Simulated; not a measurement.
# WF2: energy against volume, part 2 of 2

The task, for WF2: follow the energy without spin against volume.

DFT PBE+U, scalar-relativistic, plane waves, PAW. Earlier steps stand in the parts before.

### 4 V/V0 = 0.92, start: no spin polarisation

File input.yaml:

```yaml
crystal:
  lattice:
    - [3.1859267973, 0.0, 0.0]
    - [-1.5929633986, 2.7590935411, 0.0]
    - [0.0, 0.0, 5.4022032904]
  atoms:
    - { symbol: W, position: [0.0, 0.0, 0.0] }
    - { symbol: F, position: [0.3333333333, 0.6666666667, 0.2230022322] }
    - { symbol: F, position: [0.6666666667, 0.3333333333, 0.7769977678] }
basis:
  ecutwfc: 420
kpoints:
  mp_grid: { grid: [12, 12, 8] }
hamiltonian:
  xc: pbe
  hubbard: { sites: [{ species: W, l: d, u_eff: 6.2 }] }
scf:
  occupations: { method: gaussian, width: 0.1 }
output:
  forces: true
  stress: true
  eigenvalues: true
```

The run is started by

```console
> dft run input.yaml --threads 1 --pin off --max-ram 2560MiB --backend cpu --events-out ev --progress --plain --runs-dir out
```

Log, shortened:

```text
Warning: RAYON_NUM_THREADS=1 ignored (pool sized by the plan → 1); use --threads N
W: projections on atomic orbitals take those of the free atom [Kr 4d10 4f14] 5s2 5p6 5d4 6s2, of charge +0.00 (hamiltonian.pseudopotentials.projection_atoms); the dataset's partial waves leave at most 6.5e-5 of an orbital's norm unspanned inside its sphere
F: projections on atomic orbitals take those of the free atom [He] 2s2 2p5, of charge +0.00 (hamiltonian.pseudopotentials.projection_atoms); the dataset's partial waves leave at most 1.6e-8 of an orbital's norm unspanned inside its sphere
[...]
Pseudopotentials: kind: paw
Pseudopotential: W, paw, valence charge 14, recommended cutoff 420 eV (normal), W.paw
Pseudopotential: F, paw, valence charge 7, recommended cutoff 420 eV (normal), F.paw
Functional definition: PBE
[...]
Crystal: 3 atoms, lattice volume = 47.487 Å³
[...]
SCF converged after 12 iterations
Free energy (F): -11993.663187 eV
[...]
E sigma→0 (E₀):  -11993.663057 eV
Entropy (-TS):   -0.000260 eV (-0.087 meV/atom)
Fermi energy:    8.704740 eV
[...]
--- Forces (eV/Å), atoms counted from 1 ---
  atom   1  W      0.00000000     0.00000000     0.00000000
  atom   2  F      0.00000000     0.00000000     0.51671652
  atom   3  F     -0.00000000    -0.00000000    -0.51671652
[...]
--- Stress (GPa, compression-positive) ---
       11.824115       0.000000       0.000000
        0.000000      11.824115       0.000000
        0.000000       0.000000       4.428289
  P = ⅓ Tr σ = 9.3588 GPa (93.588 kbar)
--- Band table (eV; the first three rows and the last of 131) ---
  k-point 0: bands = ["-64.9592", "-29.9521", "-28.8423", "-28.8423", "-16.8439", "-16.3029", "0.7446", "1.5283", "1.5283", "2.5647", "2.5647", "2.6480", "6.5064", "6.5064", "8.7005", "11.2474", "13.8324", "13.8324"]
[...]
Occupation matrices written to <dir>
```

Wall time 5.7 s (1 thread of Intel Xeon 6975P-C (Granite Rapids), shared host); peak memory 0.49 GiB.

The log warns that the count of filled bands differs between k-points.

### 5 V/V0 = 0.96, start: no spin polarisation

input.yaml: that of step 4 with these lines changed.

```diff
@@ -2,5 +2,5 @@
   lattice:
-    - [3.1859267973, 0.0, 0.0]
-    - [-1.5929633986, 2.7590935411, 0.0]
-    - [0.0, 0.0, 5.4022032904]
+    - [3.2314461872, 0.0, 0.0]
+    - [-1.6157230936, 2.7985144891, 0.0]
+    - [0.0, 0.0, 5.4793880512]
   atoms:
```

The run is started by

```console
> dft run input.yaml --threads 1 --pin off --max-ram 2560MiB --backend cpu --events-out ev --progress --plain --runs-dir out
```

Log, shortened:

```text
[...]
SCF converged after 12 iterations
Free energy (F): -11993.752640 eV
[...]
E sigma→0 (E₀):  -11993.752597 eV
Entropy (-TS):   -0.000086 eV (-0.029 meV/atom)
Fermi energy:    7.949418 eV
[...]
--- Forces (eV/Å), atoms counted from 1 ---
  atom   1  W      0.00000000    -0.00000000     0.00000000
  atom   2  F      0.00000000     0.00000000     0.04818635
  atom   3  F     -0.00000000     0.00000000    -0.04818635
[...]
--- Stress (GPa, compression-positive) ---
        6.761016       0.000000       0.000000
        0.000000       6.761016      -0.000000
        0.000000      -0.000000       0.544291
  P = ⅓ Tr σ = 4.6888 GPa (46.888 kbar)
--- Band table (eV; the first three rows and the last of 131) ---
  k-point 0: bands = ["-65.6537", "-30.5992", "-29.5389", "-29.5389", "-17.1694", "-16.6969", "0.4147", "1.2004", "1.2004", "2.1517", "2.1517", "2.2417", "5.8451", "5.8451", "8.0236", "10.6568", "13.0673", "13.0673"]
[...]
Occupation matrices written to <dir>
```

It took 5.8 s on 1 thread of Intel Xeon 6975P-C (Granite Rapids), shared host; peak memory 0.49 GiB.

Read-out: -3997.9175 eV/atom at zero smearing, pressure 4.69 GPa, largest force 0.048 eV/Å and a gap of 0.25 eV on the mesh.

### 6 V/V0 = 1.04, start: no spin polarisation

input.yaml: that of step 5 with these lines changed.

```diff
@@ -2,5 +2,5 @@
   lattice:
-    - [3.2314461872, 0.0, 0.0]
-    - [-1.6157230936, 2.7985144891, 0.0]
-    - [0.0, 0.0, 5.4793880512]
+    - [3.3188245716, 0.0, 0.0]
+    - [-1.6594122858, 2.8741863898, 0.0]
+    - [0.0, 0.0, 5.627550839]
   atoms:
```

The run is started by

```console
> dft run input.yaml --threads 1 --pin off --max-ram 2560MiB --backend cpu --events-out ev --progress --plain --runs-dir out
```

Log, shortened:

```text
Warning: RAYON_NUM_THREADS=1 ignored (pool sized by the plan → 1); use --threads N
W: projections on atomic orbitals take those of the free atom [Kr 4d10 4f14] 5s2 5p6 5d4 6s2, of charge +0.00 (hamiltonian.pseudopotentials.projection_atoms); the dataset's partial waves leave at most 6.5e-5 of an orbital's norm unspanned inside its sphere
F: projections on atomic orbitals take those of the free atom [He] 2s2 2p5, of charge +0.00 (hamiltonian.pseudopotentials.projection_atoms); the dataset's partial waves leave at most 1.6e-8 of an orbital's norm unspanned inside its sphere
[...]
Pseudopotentials: kind: paw
Pseudopotential: W, paw, valence charge 14, recommended cutoff 420 eV (normal), W.paw
Pseudopotential: F, paw, valence charge 7, recommended cutoff 420 eV (normal), F.paw
Functional definition: PBE
[...]
Crystal: 3 atoms, lattice volume = 53.681 Å³
[...]
SCF converged after 11 iterations
Free energy (F): -11993.780448 eV
[...]
E sigma→0 (E₀):  -11993.780447 eV
Entropy (-TS):   -0.000002 eV (-0.001 meV/atom)
Fermi energy:    6.621097 eV
[...]
--- Forces (eV/Å), atoms counted from 1 ---
  atom   1  W     -0.00000000     0.00000000     0.00000000
  atom   2  F     -0.00000000    -0.00000000    -0.67651731
  atom   3  F      0.00000000     0.00000000     0.67651731
[...]
--- Stress (GPa, compression-positive) ---
       -0.545857       0.000000       0.000000
        0.000000      -0.545857      -0.000000
        0.000000      -0.000000      -4.998057
  P = ⅓ Tr σ = -2.0299 GPa (-20.299 kbar)
--- Band table (eV; the first three rows and the last of 131) ---
  k-point 0: bands = ["-66.9077", "-31.7738", "-30.7970", "-30.7970", "-17.7486", "-17.3831", "-0.1750", "0.6190", "0.6190", "1.4252", "1.4252", "1.5233", "4.6566", "4.6566", "6.8220", "9.5946", "11.7016", "11.7016"]
[...]
Occupation matrices written to <dir>
```

Run time: 5.7 s. Hardware: 1 thread of Intel Xeon 6975P-C (Granite Rapids), shared host; peak memory 0.5 GiB.

This run gives -3997.9268 eV/atom at zero smearing, pressure -2.03 GPa, largest force 0.677 eV/Å and a gap of 0.46 eV on the mesh.

### 7 V/V0 = 1.1, start: no spin polarisation

input.yaml: that of step 6 with these lines changed.

```diff
@@ -2,5 +2,5 @@
   lattice:
-    - [3.3188245716, 0.0, 0.0]
-    - [-1.6594122858, 2.8741863898, 0.0]
-    - [0.0, 0.0, 5.627550839]
+    - [3.3814586324, 0.0, 0.0]
+    - [-1.6907293162, 2.9284290775, 0.0]
+    - [0.0, 0.0, 5.7337560189]
   atoms:
```

The run is started by

```console
> dft run input.yaml --threads 1 --pin off --max-ram 2560MiB --backend cpu --events-out ev --progress --plain --runs-dir out
```

Log, shortened:

```text
Warning: RAYON_NUM_THREADS=1 ignored (pool sized by the plan → 1); use --threads N
W: projections on atomic orbitals take those of the free atom [Kr 4d10 4f14] 5s2 5p6 5d4 6s2, of charge +0.00 (hamiltonian.pseudopotentials.projection_atoms); the dataset's partial waves leave at most 6.5e-5 of an orbital's norm unspanned inside its sphere
F: projections on atomic orbitals take those of the free atom [He] 2s2 2p5, of charge +0.00 (hamiltonian.pseudopotentials.projection_atoms); the dataset's partial waves leave at most 1.6e-8 of an orbital's norm unspanned inside its sphere
[...]
Pseudopotentials: kind: paw
Pseudopotential: W, paw, valence charge 14, recommended cutoff 420 eV (normal), W.paw
Pseudopotential: F, paw, valence charge 7, recommended cutoff 420 eV (normal), F.paw
Functional definition: PBE
[...]
Crystal: 3 atoms, lattice volume = 56.778 Å³
[...]
SCF converged after 11 iterations
Free energy (F): -11993.706589 eV
[...]
E sigma→0 (E₀):  -11993.706589 eV
Entropy (-TS):   -0.000000 eV (-0.000 meV/atom)
Fermi energy:    5.752355 eV
[...]
--- Forces (eV/Å), atoms counted from 1 ---
  atom   1  W      0.00000000     0.00000000     0.00000000
  atom   2  F      0.00000000     0.00000000    -1.07981608
  atom   3  F      0.00000000    -0.00000000     1.07981608
[...]
--- Stress (GPa, compression-positive) ---
       -4.248007       0.000000       0.000000
        0.000000      -4.248007       0.000000
        0.000000       0.000000      -7.769715
  P = ⅓ Tr σ = -5.4219 GPa (-54.219 kbar)
--- Band table (eV; the first three rows and the last of 131) ---
  k-point 0: bands = ["-67.7446", "-32.5614", "-31.6373", "-31.6373", "-18.1296", "-17.8250", "-0.5633", "0.2363", "0.2363", "0.9536", "0.9536", "1.0538", "3.8648", "3.8648", "6.0337", "8.8876", "10.8003", "10.8003"]
[...]
Occupation matrices written to <dir>
```

It took 5.9 s on 1 thread of Intel Xeon 6975P-C (Granite Rapids), shared host; peak memory 0.52 GiB.

Result: -3997.9022 eV/atom at zero smearing, pressure -5.42 GPa, largest force 1.080 eV/Å and a gap of 0.61 eV on the mesh.

### 8 V/V0 = 1.18, start: no spin polarisation

input.yaml: that of step 7 with these lines changed.

```diff
@@ -2,5 +2,5 @@
   lattice:
-    - [3.3814586324, 0.0, 0.0]
-    - [-1.6907293162, 2.9284290775, 0.0]
-    - [0.0, 0.0, 5.7337560189]
+    - [3.4615227174, 0.0, 0.0]
+    - [-1.7307613587, 2.9977666091, 0.0]
+    - [0.0, 0.0, 5.8695163459]
   atoms:
```

The run is started by

```console
> dft run input.yaml --threads 1 --pin off --max-ram 2560MiB --backend cpu --events-out ev --progress --plain --runs-dir out
```

Log, shortened:

```text
[...]
SCF converged after 11 iterations
Free energy (F): -11993.524637 eV
[...]
E sigma→0 (E₀):  -11993.524637 eV
Fermi energy:    4.729549 eV
[...]
--- Forces (eV/Å), atoms counted from 1 ---
  atom   1  W     -0.00000000     0.00000000     0.00000000
  atom   2  F     -0.00000000     0.00000000    -1.48315415
  atom   3  F      0.00000000    -0.00000000     1.48315415
[...]
--- Stress (GPa, compression-positive) ---
       -7.584237      -0.000000      -0.000000
       -0.000000      -7.584237       0.000000
       -0.000000       0.000000     -10.235732
  P = ⅓ Tr σ = -8.4681 GPa (-84.681 kbar)
--- Band table (eV; the first three rows and the last of 131) ---
  k-point 0: bands = ["-68.7435", "-33.5044", "-32.6415", "-32.6415", "-18.5794", "-18.3376", "-1.0201", "-0.2135", "-0.2135", "0.4047", "0.4047", "0.5032", "2.9191", "2.9191", "5.1062", "8.0456", "9.7340", "9.7340"]
[...]
Occupation matrices written to <dir>
```

It took 6.1 s on 1 thread of Intel Xeon 6975P-C (Granite Rapids), shared host; peak memory 0.52 GiB.

This run gives -3997.8415 eV/atom at zero smearing, pressure -8.47 GPa, largest force 1.483 eV/Å and a gap of 0.79 eV on the mesh.

### 9 What the volume changes

The cell is scaled evenly at fixed fractional positions; V0 is the volume of the base cell. Start: no spin polarisation.

```
V/V0  energy above the lowest (meV/atom)  pressure (GPa)
0.80                                 291            31.9
0.86                                 130            18.7
0.92                                41.7             9.4
0.96                                11.8             4.7
1.00                                0.00             1.0
1.04                                2.53            -2.0
1.10                                27.2            -5.4
1.18                                87.8            -8.5
```

### 10 What came out

This closing draws on all 2 parts.

```
                                  quantity        value
lowest point, start “no spin polarisation”  V/V0 = 1.00
```

What this shows: For the start “no spin polarisation” the lowest point lies at V/V0 = 1.00. The pressure passes through zero near V/V0 = 1.013, about 17.43 Å³/atom. The base cell is magnetic, so this curve without spin is not the ground state's. Spin-orbit coupling is left out, which matters for the bands of W. The final runs have no spin polarisation, so a magnetic state may lie lower.
